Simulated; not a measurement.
# CH3BOSi: molecular dynamics, part 2 of 2

The plan is to follow the molecule's vibrations and see whether its bonds hold. The start is relaxed first. Runs: 150 steps of 1 fs at constant energy, with velocities drawn for 500 K; 150 steps of 0.5 fs at constant energy, with velocities drawn for 300 K. SMILES of the start: C#[Si]BO.

RKS B3LYP/def2-SVP.

## 7. Run 2

150 steps of 0.5 fs at constant energy, with velocities drawn for 300 K, starting from the last frame of an earlier run, with new velocities.

The input, input.yaml:

```yaml
crystal:
  periodic: [false, false, false]
  atoms:
    - { symbol: C, position_ang: [-1.832799, -0.113332, -1.265265] }
    - { symbol: Si, position_ang: [-1.163229, -0.313514, 0.171724] }
    - { symbol: B, position_ang: [0.792609, 0.135011, 0.644964] }
    - { symbol: O, position_ang: [1.700507, -0.838617, 0.59831] }
    - { symbol: H, position_ang: [-2.343003, -0.135915, -2.21885] }
    - { symbol: H, position_ang: [1.098054, 1.36164, 0.941951] }
    - { symbol: H, position_ang: [2.624103, -0.559427, 0.676618] }
basis:
  gaussian: { orbitals: def2-SVP }
hamiltonian:
  xc: b3lyp
md:
  timestep: 0.5
  n_steps: 150
  ensemble: nve
  temperature: 300.0
  initial_velocities: maxwell_boltzmann
  seed: 430501
```

Started as:

```
$ dft run input.yaml --threads 1 --pin off --max-ram 2048MiB --backend cpu --events-out ev --progress --plain --runs-dir out
```

Log (excerpt; [...] marks lines left out):

```text
Warning: RAYON_NUM_THREADS=1 ignored (pool sized by the plan → 1); use --threads N
[...]
Functional definition: B3LYP
[...]
808 factors; integrals over basis functions are off by at most 4.3e-4 eV
[...]
mean field -11679.07772189 eV, -429.1981899162 hartree, gradient 3.1e-5 eV, S^2 0.000000; 0 other end points of the search recorded, 0 dependent functions left out
[...]
reference -11679.07794777 eV, -429.1981982173 hartree; 18, 18 occupied and 57, 57 virtual orbitals, 808 factors
md step     0: t =     0.00 fs  T =   300.0 K  F+E_penalty+E_count = -11679.07772189 eV  E_kin = 0.193890 eV  conserved = -11678.88383189 eV  (29 SCF iters)
[...]
md step    19: t =     9.50 fs  T =   332.3 K  F+E_penalty+E_count = -11679.09953135 eV  E_kin = 0.214746 eV  conserved = -11678.88478527 eV  (33 SCF iters)
[...]
md step    38: t =    19.00 fs  T =   331.5 K  F+E_penalty+E_count = -11679.09769791 eV  E_kin = 0.214259 eV  conserved = -11678.88343882 eV  (32 SCF iters)
[...]
md step    57: t =    28.50 fs  T =   187.8 K  F+E_penalty+E_count = -11679.00507552 eV  E_kin = 0.121366 eV  conserved = -11678.88370920 eV  (33 SCF iters)
[...]
md step    74: t =    37.00 fs  T =   388.9 K  F+E_penalty+E_count = -11679.13515249 eV  E_kin = 0.251321 eV  conserved = -11678.88383146 eV  (33 SCF iters)
md step    75: t =    37.50 fs  T =   365.0 K  F+E_penalty+E_count = -11679.11944205 eV  E_kin = 0.235912 eV  conserved = -11678.88352996 eV  (34 SCF iters)
```

## 8. The log goes on: dynamics from the last frame of an earlier run

Output, continued (excerpt; [...] marks lines left out):

```text
md step    76: t =    38.00 fs  T =   348.3 K  F+E_penalty+E_count = -11679.10844776 eV  E_kin = 0.225096 eV  conserved = -11678.88335192 eV  (33 SCF iters)
[...]
md step    94: t =    47.00 fs  T =   234.8 K  F+E_penalty+E_count = -11679.03535616 eV  E_kin = 0.151733 eV  conserved = -11678.88362289 eV  (32 SCF iters)
[...]
md step   112: t =    56.00 fs  T =   338.4 K  F+E_penalty+E_count = -11679.10344953 eV  E_kin = 0.218701 eV  conserved = -11678.88474871 eV  (32 SCF iters)
[...]
md step   130: t =    65.00 fs  T =   331.4 K  F+E_penalty+E_count = -11679.09789961 eV  E_kin = 0.214201 eV  conserved = -11678.88369833 eV  (33 SCF iters)
[...]
md step   148: t =    74.00 fs  T =   240.4 K  F+E_penalty+E_count = -11679.03950111 eV  E_kin = 0.155359 eV  conserved = -11678.88414168 eV  (30 SCF iters)
[...]
md step   149: t =    74.50 fs  T =   247.8 K  F+E_penalty+E_count = -11679.04449429 eV  E_kin = 0.160183 eV  conserved = -11678.88431154 eV  (33 SCF iters)
[...]
md step   150: t =    75.00 fs  T =   244.4 K  F+E_penalty+E_count = -11679.04231683 eV  E_kin = 0.157966 eV  conserved = -11678.88435037 eV  (30 SCF iters)
Total energy: -11679.04254020 eV, -429.1968970130 hartree
Atom 0 at    -1.658329    -0.033689    -1.338631 Å, force    -0.012519    -0.540077     2.517266 eV/Å
Atom 1 at    -1.188488    -0.367612     0.263424 Å, force    -0.310272     0.345688    -1.765718 eV/Å
Atom 2 at     0.759895     0.145144     0.487576 Å, force    -0.634760     0.866897    -0.091702 eV/Å
Atom 3 at     1.657249    -0.825776     0.616262 Å, force     0.733040    -0.017934     0.073932 eV/Å
Atom 4 at    -2.487667     0.038239    -2.022122 Å, force    -0.054003     0.130477    -0.864334 eV/Å
Atom 5 at     0.961348     1.365106     0.483244 Å, force     0.288260    -0.647308     0.089013 eV/Å
Atom 6 at     2.567713    -0.491238     0.660774 Å, force    -0.009745    -0.137743     0.041543 eV/Å
Dipole moment:     0.534776     0.101014     0.252549 e Å
```

Wall time 5.9 min (1 thread of Arm Neoverse V1, shared host); peak memory 0.13 GiB.

## 9. Frames and traces

One step in 6; energies are changes from step 0:

```csv
time (fs),T (K),potential energy change (meV/atom),total energy change (meV/atom)
0.0,300,0.0,0.00
3.0,266,3.1,-0.01
6.0,137,15.1,0.09
9.0,300,-0.1,-0.11
12.0,253,4.5,0.09
15.0,359,-5.4,-0.04
18.0,356,-5.1,0.00
21.0,394,-8.7,-0.04
24.0,364,-5.9,-0.04
27.0,155,13.5,0.10
30.0,232,6.2,-0.11
33.0,154,13.7,0.15
36.0,427,-11.8,-0.11
39.0,350,-4.6,0.06
42.0,450,-13.9,-0.05
45.0,290,0.9,0.03
48.0,260,3.7,-0.04
51.0,181,11.0,0.01
54.0,220,7.5,0.02
57.0,287,1.2,-0.01
60.0,375,-7.0,-0.06
63.0,381,-7.4,0.05
66.0,332,-2.9,0.01
69.0,344,-4.1,-0.06
72.0,204,8.9,0.06
75.0,244,5.1,-0.07
```

time (fs), T (K) and a bar:
```
      0.0        300 #################
      3.5        279 ###############
      6.5        113 
     10.0        342 #####################
     13.0        252 #############
     16.5        392 #########################
     19.5        334 ####################
     23.0        410 ###########################
     26.0        203 ########
     29.5        229 ###########
     32.5        125 #
     36.0        427 ############################
     39.0        350 #####################
     42.5        444 ##############################
     45.5        256 #############
     49.0        266 ##############
     52.0        131 ##
     55.5        337 ####################
     58.5        243 ############
     62.0        438 #############################
     65.0        331 ####################
     68.5        350 ######################
     71.5        217 #########
     75.0        244 ############
```

## 10. Positions and forces

Positions (Å) and forces (eV/Å):

```xyz
7
time_fs=9.5 T=332 dE=-0.0218
C    -1.837   -0.125   -1.288    1.022    0.366   -0.116
Si   -1.151   -0.315    0.194   -0.550   -0.125   -0.212
B     0.780    0.129    0.628   -0.530    0.559   -0.313
O     1.689   -0.829    0.600    0.366   -0.893   -0.159
H    -2.245    0.055   -2.288   -0.392   -0.272    0.506
H     1.020    1.286    0.849    0.066    0.147    0.094
H     2.622   -0.588    0.640    0.018    0.216    0.200
7
time_fs=19.0 T=332 dE=-0.0200
C    -1.777   -0.114   -1.315   -0.406    0.282    0.154
Si   -1.151   -0.321    0.216   -0.810   -0.075   -0.931
B     0.743    0.159    0.590    0.851   -2.977   -0.455
O     1.692   -0.852    0.594   -1.008    1.381    0.028
H    -2.508    0.068   -2.143    0.750   -0.317    0.740
H     0.980    1.247    0.818    0.543    1.824    0.432
H     2.573   -0.484    0.756    0.082   -0.118    0.033
7
time_fs=28.0 T=166 dE=0.0872
C    -1.711   -0.093   -1.297   -2.450    0.066   -1.377
Si   -1.171   -0.328    0.214    0.793   -0.134    0.977
B     0.766    0.122    0.547   -0.715    2.179    0.631
O     1.668   -0.827    0.590    1.065   -0.950    0.144
H    -2.643   -0.058   -1.931    1.344    0.066    0.106
H     1.061    1.324    0.846   -0.292   -1.065   -0.358
H     2.521   -0.479    0.883    0.255   -0.163   -0.122
7
time_fs=37.5 T=365 dE=-0.0417
C    -1.726   -0.073   -1.299   -1.513   -0.199   -1.165
Si   -1.176   -0.338    0.228    0.131    0.030    0.038
B     0.756    0.145    0.530    1.054    1.178    0.587
O     1.680   -0.831    0.594   -0.442   -0.286    0.007
H    -2.485   -0.115   -2.144    1.196    0.169    0.959
H     1.097    1.353    0.784   -0.502   -1.169   -0.311
H     2.564   -0.596    0.897    0.076    0.277   -0.115
7
time_fs=47.0 T=235 dE=0.0424
C    -1.779   -0.064   -1.302    1.040   -0.050   -0.295
Si   -1.177   -0.347    0.239   -0.612    0.073   -1.019
B     0.785    0.181    0.539   -0.252   -2.369   -0.427
O     1.682   -0.848    0.601   -0.633    0.984    0.072
H    -2.099   -0.074   -2.384   -0.126   -0.059    1.438
H     0.994    1.305    0.663    0.562    1.402    0.261
H     2.589   -0.562    0.783    0.021    0.020   -0.029
7
time_fs=56.0 T=338 dE=-0.0257
C    -1.752   -0.060   -1.267    0.457    0.236   -1.636
Si   -1.192   -0.353    0.226    0.518   -0.133    1.190
B     0.805    0.163    0.531   -1.543    0.154   -0.300
O     1.667   -0.832    0.611    0.718   -0.530   -0.036
H    -2.043   -0.067   -2.328   -0.413   -0.006    0.608
H     1.080    1.316    0.620    0.143    0.415    0.047
H     2.582   -0.517    0.644    0.120   -0.136    0.127
7
time_fs=65.5 T=331 dE=-0.0200
C    -1.685   -0.043   -1.293   -0.713   -0.117   -0.438
Si   -1.197   -0.362    0.239    0.422    0.120    0.461
B     0.748    0.160    0.505    1.758    0.965    0.239
O     1.675   -0.830    0.619   -0.747    0.096   -0.242
H    -2.368   -0.060   -2.149    0.326    0.122    0.004
H     1.202    1.377    0.586   -0.968   -1.365   -0.173
H     2.600   -0.550    0.592   -0.079    0.179    0.149
7
time_fs=75.0 T=244 dE=0.0354
C    -1.658   -0.034   -1.339   -0.013   -0.540    2.517
Si   -1.188   -0.368    0.263   -0.310    0.346   -1.766
B     0.760    0.145    0.488   -0.635    0.867   -0.092
O     1.657   -0.826    0.616    0.733   -0.018    0.074
H    -2.488    0.038   -2.022   -0.054    0.131   -0.864
H     0.961    1.365    0.483    0.288   -0.647    0.089
H     2.568   -0.491    0.661   -0.010   -0.138    0.042
```

Reading of run 2. The temperature starts at 300 K and averages 305 K in the second half, where it ranges from 125 to 453 K. The total energy strays from its start by at most 0.17 meV/atom, 0.6 % of the mean kinetic energy, so a step of 0.5 fs is short enough over this time. The bonding pattern survives the run.

## 11. Summary of results

This closing draws on all 2 parts.

| quantity | value |
| --- | --- |
| relaxation of the start | 8 moves, 0.380 eV lower |
| run 1: length | 150 steps of 1 fs |
| run 1: temperature, first and last step | 500 and 212 K |
| run 1: temperature, second half | mean 272 K, from 113 to 403 K |
| run 1: potential energy, second half | +22 meV/atom from this run's first step |
| run 1: largest change of the total energy | 1.10 meV/atom |
| run 1: bonds formed or broken | 0 |
| run 2: length | 150 steps of 0.5 fs |
| run 2: temperature, first and last step | 300 and 244 K |
| run 2: temperature, second half | mean 305 K, from 125 to 453 K |
| run 2: potential energy, second half | -0 meV/atom from this run's first step |
| run 2: largest change of the total energy | 0.17 meV/atom |
| run 2: bonds formed or broken | 0 |

What this shows: Mean temperatures of the second halves: 272 K, 305 K. No bond formed or broke in any run. Averages from a run of 75 fs with 7 atoms are rough. The nuclei move classically, without zero-point motion, which matters most for hydrogen.
